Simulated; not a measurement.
# PtS2Cl: the cost of one run

Program: an electronic-structure code. Level of theory: DFT PBE+D3(BJ), scalar-relativistic, plane waves, PAW. These are calculated values, not measurements.

4 further runs of the same task are left out: 1 that didn't finish, 3 set aside as unsound or not needed.

**1. The system as given**

It takes space group P-3m1 (No. 164, trigonal). The conventional cell has a = 3.541 Å, b = 3.541 Å, c = 32.000 Å, α = 90.00°, β = 90.00°, γ = 120.00°. Pt (site symmetry -3m) has 6 S at 2.39 Å as nearest neighbours. Around S (site symmetry 3m) lie 3 Pt at 2.39 Å.

As a file:

```cif
data_structure
_symmetry_space_group_name_H-M 'P 1'
_symmetry_Int_Tables_number 1
_cell_length_a 3.5413
_cell_length_b 3.5413
_cell_length_c 32.0000
_cell_angle_alpha 90.000
_cell_angle_beta 90.000
_cell_angle_gamma 120.000
_cell_volume 347.54
loop_
_atom_site_label
_atom_site_type_symbol
_atom_site_fract_x
_atom_site_fract_y
_atom_site_fract_z
_atom_site_occupancy
Pt1 Pt 0.00000 0.00000 0.50000 1
S1 S 0.33333 0.66667 0.53881 1
S2 S 0.66667 0.33333 0.46119 1
```

This sheet was relaxed beforehand with the same method; its gap on the mesh is 1.84 eV.

**3. Setting up the map**

Atoms count from 1 in the order of the input.

Cl is moved over the surface cell; relaxed at each place: the height of the adsorbate's atoms; substrate rigid; the origin of the map has the adsorbate above S2.

The axes are (1) position of Cl4 along the first surface vector, from above S2: 6 values from 0.000 to 0.833, periodic; (2) position of Cl4 along the second surface vector, from above S2: 6 values from 0.000 to 0.833, periodic.

Relaxed at each point: the height of the adsorbate's atoms; substrate rigid. Points are written as (first, second).

The two vectors of the plane (Å): (3.541, 0.000, 0.000); (-1.771, 3.067, 0.000).

(The set-up runs are not shown.)

**4. The run at (0/6, 2/6) of the map's two axes**

input.yaml reads:

```yaml
crystal:
  lattice:
    - [3.5413053603, 0.0, 0.0]
    - [-1.7706526802, 3.0668604046, 0.0]
    - [0.0, 0.0, 17.9838776832]
  atoms:
    - { symbol: Pt, position: [0.0, 0.0, 0.2914798985] }
    - { symbol: S, position: [0.3333333333, 0.6666666667, 0.3605383554] }
    - { symbol: S, position: [0.6666666667, 0.3333333333, 0.2224214416] }
    - { symbol: Cl, position: [0.3333333333, 1.0, 0.4612102968], spin: 1.0 }
basis:
  ecutwfc: 420
kpoints:
  mp_grid: { grid: [9, 9, 1] }
hamiltonian:
  xc: pbe
  pseudopotentials: { kind: paw, paw: { folder: soft_1 } }
  dispersion: d3bj
scf:
  occupations: { method: gaussian, width: 0.05 }
output:
  forces: true
  eigenvalues: true
  populations: true
magnetization:
  spin_polarized: true
relax:
  adjacent_minimum: "off"
  f_tol: 0.025
  max_steps: 16
  constraints: [{ sites: [0, 1, 2] }, { sites: [3], fix: xy }]
efield:
  axis: 3
  dipole_correction: true
  ramp_width: 0.04
```

On the command line:

```sh
dft run input.yaml --threads 1 --pin off --max-ram 3072MiB --backend cpu --events-out ev --progress --plain --runs-dir out
```

**Question.** How long does this run take on 1 thread of Arm Neoverse V1, shared host, and how much memory does it need?

About 3.3 min, with a peak of 0.61 GiB.
